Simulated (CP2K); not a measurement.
# C2H4BCl (SMILES BC(=C)Cl): a chain of runs

We compute a structure relaxation (PM6), then vibrational wavenumbers of C2H4BCl. 

The results are computed with CP2K 2026.2.

1 further run of the same task is left out (it didn't finish).

### 1 The structure to begin with

The species is C2H4BCl (8 atoms), meant as a singlet with charge 0. SMILES: `BC(=C)Cl`. All atoms were displaced at random from a relaxed shape. The run starts from this shape.

Bond lengths: B1–C2 1.520 Å, C2–C3 1.362 Å, C2–Cl4 1.735 Å, B1–H5 1.198 Å, B1–H6 1.213 Å, C3–H7 1.107 Å, C3–H8 1.027 Å. Angles: B1–C2–C3 123.2°, B1–C2–Cl4 120.7°, C3–C2–Cl4 116.0°, C2–B1–H5 122.4°, C2–B1–H6 119.0°, C2–C3–H7 121.7°, C2–C3–H8 121.9°, H5–B1–H6 118.4°, H7–C3–H8 116.4°.

### 2 A structure relaxation at PM6 (run 1)

File gas.inp:

```
&GLOBAL
  PROJECT_NAME gas
  RUN_TYPE GEO_OPT
  PRINT_LEVEL LOW
&END GLOBAL

&FORCE_EVAL
  METHOD QUICKSTEP
  &DFT
    &QS
      METHOD PM6
      EPS_DEFAULT 1.0E-10
      &SE
        &COULOMB
          CUTOFF [angstrom] 50
          RC_RANGE [angstrom] 0
        &END COULOMB
        &EXCHANGE
          CUTOFF [angstrom] 50
          RC_RANGE [angstrom] 0
        &END EXCHANGE
      &END SE
    &END QS
    &POISSON
      PERIODIC NONE
      POISSON_SOLVER ANALYTIC
    &END POISSON
    &SCF
      SCF_GUESS ATOMIC
      EPS_SCF 1.0E-07
      MAX_SCF 150
      &DIAGONALIZATION
        ALGORITHM STANDARD
      &END DIAGONALIZATION
      &MIXING
        METHOD DIRECT_P_MIXING
        ALPHA 0.4
      &END MIXING
    &END SCF
    &PRINT
      &MOMENTS
        PERIODIC F
        REFERENCE COM
        MAX_MOMENT 1
      &END MOMENTS
      &MULLIKEN OFF
      &END MULLIKEN
      &HIRSHFELD OFF
      &END HIRSHFELD
    &END PRINT
  &END DFT
  &SUBSYS
    &CELL
      ABC 12.5 13.9 12.5
      PERIODIC NONE
    &END CELL
    &COORD
      B      5.777549     8.105298     5.842020
      C      6.027090     6.614694     6.006774
      C      6.934891     6.103270     6.883640
      Cl     5.223424     5.464545     4.986132
      H      5.021103     8.543117     5.023380
      H      6.429546     8.887652     6.501370
      H      7.091079     5.012348     6.988452
      H      7.478897     6.704314     7.513868
    &END COORD
  &END SUBSYS
&END FORCE_EVAL

&MOTION
  &GEO_OPT
    OPTIMIZER BFGS
    MAX_ITER 100
    MAX_FORCE 1.0E-04
    RMS_FORCE 6.7E-05
  &END GEO_OPT
  &PRINT
    &TRAJECTORY
      &EACH
        GEO_OPT 1
      &END EACH
    &END TRAJECTORY
    &FORCES ON
      &EACH
        GEO_OPT 1
      &END EACH
    &END FORCES
    &RESTART OFF
    &END RESTART
    &RESTART_HISTORY OFF
    &END RESTART_HISTORY
  &END PRINT
&END MOTION
```

On the command line:

```sh
$ OMP_NUM_THREADS=1 cp2k.psmp gas.inp > gas.out
```

The log of the run:

```text
CP2K| version string:                                       CP2K version 2026.2
[...]
 GLOBAL| Method name                                                        CP2K
[...]
 GLOBAL| Run type                                                        GEO_OPT
[...]
                             - Atoms:                                          8
[...]
                             - Spherical basis functions:                     25
[...]
 Number of electrons:                                                         22
[...]
     1 P_Mix/Diag. 0.40E+00    0.0     0.78857210       -17.5623763316 -1.76E+01
[...]
  *** SCF run converged in    21 steps ***
[...]
 ENERGY| Total FORCE_EVAL ( QS ) energy [hartree]            -22.335044361181467
[...]
 OPT| Step number                                                              0
[...]
 OPT| Total energy [hartree]                                      -22.3350443612
[...]
 OPT| Step number                                                             10
[...]
 OPT| Total energy [hartree]                                      -22.3405294982
[...]
 OPT| Step number                                                             11
[...]
 OPT| Total energy [hartree]                                      -22.3405297304
[...]
 ***                    GEOMETRY OPTIMIZATION COMPLETED                      ***
[...]
     9 DIIS/Diag.  0.40E-07    0.0     0.00000007       -22.3405297304 -4.26E-14
  *** SCF run converged in     9 steps ***
  Core-core repulsion energy [eV]:                           1157.80444202679746
  Core Hamiltonian energy [eV]:                              -946.40089255843088
  Two-electron integral energy [eV]:                        -1638.64055904259840
  Electronic energy [eV]:                                   -1765.72117207973020
  Total energy [eV]:                                         -607.91673005293273
  Atomic reference energy [eV]:                               608.83709365432173
  Heat of formation [kcal/mol]:                                21.22409053415249
[...]
 SE_DIPOLE| Moment [Debye]         -1.16903086      -0.64582666      -1.30692245
 SE_DIPOLE| Derivative [a.u.]       0.00000000       0.00000000       0.00000000
 ENERGY| Total FORCE_EVAL ( QS ) energy [hartree]            -22.340529730407724
[...]
```

It took 0.83 s on 1 thread of Arm Neoverse N1, shared host; peak memory 0.14 GiB.

Steps, from the record of the run:

```
step  energy from the first frame kept (eV)  largest force (eV/Å)
   1                                 0.0000                1.1385
   2                                -0.0286                0.4728
   3                                -0.0345                0.1916
   4                                -0.0365                0.0727
   5                                -0.0371                0.0472
   6                                -0.0373                0.0335
   7                                -0.0374                0.0134
   8                                -0.0375                0.0248
   9                                -0.0376                0.0277
  10                                -0.0376                0.0162
  11                                -0.0376                0.0051
  12                                -0.0376                0.0051
```

After the run. Bond lengths: B1–C2 1.549 Å, C2–C3 1.329 Å, C2–Cl4 1.732 Å, B1–H5 1.183 Å, B1–H6 1.183 Å, C3–H7 1.085 Å, C3–H8 1.085 Å. Angles: B1–C2–C3 124.8°, B1–C2–Cl4 114.8°, C3–C2–Cl4 120.4°, C2–B1–H5 119.0°, C2–B1–H6 117.6°, C2–C3–H7 124.1°, C2–C3–H8 122.9°, H5–B1–H6 123.5°, H7–C3–H8 113.0°.

### 3 The harmonic vibrations at PM6 (run 2)

File molecule.xyz:

```xyz
8

B      5.797702     8.116753     5.819716
C      6.071661     6.603378     6.004245
C      6.924603     6.089387     6.884370
Cl     5.162669     5.567410     4.955131
H      5.000639     8.460595     5.016581
H      6.405440     8.870213     6.499727
H      7.106572     5.026478     7.007021
H      7.514290     6.701004     7.558840
```

File job.py:

```python
import numpy as np
from ase.io import read
from ase.calculators.cp2k import CP2K
from ase.vibrations import Vibrations
from ase.thermochemistry import IdealGasThermo

atoms = read("molecule.xyz")
atoms.set_cell([12.5, 13.8, 12.6])
atoms.center()
cp2k_input = """
&FORCE_EVAL
  METHOD QUICKSTEP
  &DFT
    &QS
      METHOD PM6
      EPS_DEFAULT 1.0E-10
      &SE
        &COULOMB
          CUTOFF [angstrom] 50
          RC_RANGE [angstrom] 0
        &END COULOMB
        &EXCHANGE
          CUTOFF [angstrom] 50
          RC_RANGE [angstrom] 0
        &END EXCHANGE
      &END SE
    &END QS
    &POISSON
      PERIODIC NONE
      POISSON_SOLVER ANALYTIC
    &END POISSON
    ! self-consistent field
    &SCF
      SCF_GUESS ATOMIC
      EPS_SCF 1.0E-08
      MAX_SCF 150
      &DIAGONALIZATION
        ALGORITHM STANDARD
      &END DIAGONALIZATION
      &MIXING
        METHOD DIRECT_P_MIXING
        ALPHA 0.4
      &END MIXING
    &END SCF
    &PRINT
      &MOMENTS
        PERIODIC F
        REFERENCE COM
        MAX_MOMENT 1
      &END MOMENTS
      &MULLIKEN OFF
      &END MULLIKEN
      &HIRSHFELD OFF
      &END HIRSHFELD
    &END PRINT
  &END DFT
  ! atoms, cell and kinds
  &SUBSYS
  &END SUBSYS
&END FORCE_EVAL
"""
cp2k = CP2K(command="cp2k.psmp -s", label="run", inp=cp2k_input, basis_set=None, basis_set_file=None, potential_file=None, pseudo_potential=None, xc=None, cutoff=None, max_scf=None, charge=None, uks=False,
            force_eval_method=None, print_level="LOW", poisson_solver=None, stress_tensor=False)
atoms.calc = cp2k
energy = atoms.get_potential_energy()
print(f"energy {energy:.6f} eV")
vib = Vibrations(atoms, delta=0.005)
vib.run()
vib.summary()
modes = vib.get_energies()[-18:]
thermo = IdealGasThermo(vib_energies=modes, potentialenergy=energy, atoms=atoms, geometry="nonlinear", symmetrynumber=1, spin=0, ignore_imag_modes=True)
thermo.get_gibbs_energy(temperature=298.15, pressure=101325.0)
```

On the command line:

```sh
$ OMP_NUM_THREADS=1 python job.py
```

The log of the run:

```text
energy -607.916730 eV
---------------------
  #    meV     cm^-1
---------------------
  0    0.6i      4.5i
  1    0.0i      0.1i
  2    0.0i      0.1i
  3    0.0       0.0
  4    0.2       1.6
  5    0.7       5.6
  6    4.6      36.8
  7   35.5     286.1
  8   45.4     366.4
  9   46.8     377.4
 10   73.1     589.3
 11   84.0     677.3
 12  107.0     862.8
 13  117.3     946.2
 14  122.3     986.2
 15  130.0    1048.9
 16  139.8    1127.2
 17  150.6    1214.5
 18  164.3    1325.1
 19  218.4    1761.6
 20  336.3    2712.0
 21  343.6    2770.9
 22  354.1    2856.1
 23  367.1    2960.6
---------------------
Zero-point energy: 1.420 eV
Enthalpy components at T = 298.15 K:
===============================
Enthalpy components at T = 298.15 K:
===============================
E_pot               -607.917 eV
E_ZPE                  1.420 eV
Cv_trans (0->T)        0.039 eV
Cv_rot (0->T)          0.039 eV
Cv_vib (0->T)          0.068 eV
-------------------------------
U                   -606.352 eV
===============================
(C_v -> C_p)           0.026 eV
-------------------------------
H                   -606.326 eV
===============================

Entropy components at T = 298.15 K and P = 101325.0 Pa:
=================================================
{"":15s}{"S":13s}     {"T*S:13s}
S_trans (1 bar)    0.0016851 eV/K        0.502 eV
S_rot              0.0010857 eV/K        0.324 eV
S_elec             0.0000000 eV/K        0.000 eV
S_vib              0.0004530 eV/K        0.135 eV
S (1 bar -> P)    -0.0000011 eV/K       -0.000 eV
-------------------------------------------------
S                  0.0032226 eV/K        0.961 eV
=================================================

Free energy components at T = 298.15 K and P = 101325.0 Pa:
=======================
    H       -606.326 eV
 -T*S         -0.961 eV
-----------------------
    G       -607.287 eV
=======================
```

run.out, shortened:

```text
CP2K| version string:                                       CP2K version 2026.2
[...]
 GLOBAL| Method name                                                        CP2K
[...]
 GLOBAL| Run type                                                   ENERGY_FORCE
[...]
  *** SCF run converged in    21 steps ***
  Core-core repulsion energy [eV]:                           1157.83166846036511
  Core Hamiltonian energy [eV]:                              -946.38604667022150
  Two-electron integral energy [eV]:                        -1638.72393991287890
  Electronic energy [eV]:                                   -1765.74801662666096
  Total energy [eV]:                                         -607.91634816629596
  Atomic reference energy [eV]:                               608.83709365432173
  Heat of formation [kcal/mol]:                                21.23289704990269
[...]
 SE_DIPOLE| Moment [Debye]         -1.16508839      -0.64112578      -1.31385936
 SE_DIPOLE| Derivative [a.u.]       0.00000000       0.00000000       0.00000000
 ENERGY| Total FORCE_EVAL ( QS ) energy [hartree]            -22.340515696331462
[...]
 Number of electrons:                                                         22
[...]
     1 P_Mix/Diag. 0.40E+00    0.0     0.00583810
```

Wall time 4.5 s (1 thread of Arm Neoverse N1, shared host); peak memory 0.14 GiB.

### 4 Summary of results

```
                                                             quantity             value
                                  run 1, PM6: total energy at the end      -22.34053 Eh
                                            run 1, PM6: dipole moment            1.87 D
                                        run 1, PM6: heat of formation     21.2 kcal/mol
                               run 2, PM6: lowest harmonic wavenumber           37 cm⁻¹
                              run 2, PM6: highest harmonic wavenumber         2961 cm⁻¹
                                        run 2, PM6: zero-point energy      137.0 kJ/mol
run 2, PM6: ideal-gas entropy at 298.15 K (symmetry number 1 as used)  74.3 cal/(mol K)
```

**Reading.** The optimisation (run 1, PM6) took 11 steps. All 18 modes (run 2, PM6) are real, so the shape is a minimum at this level.
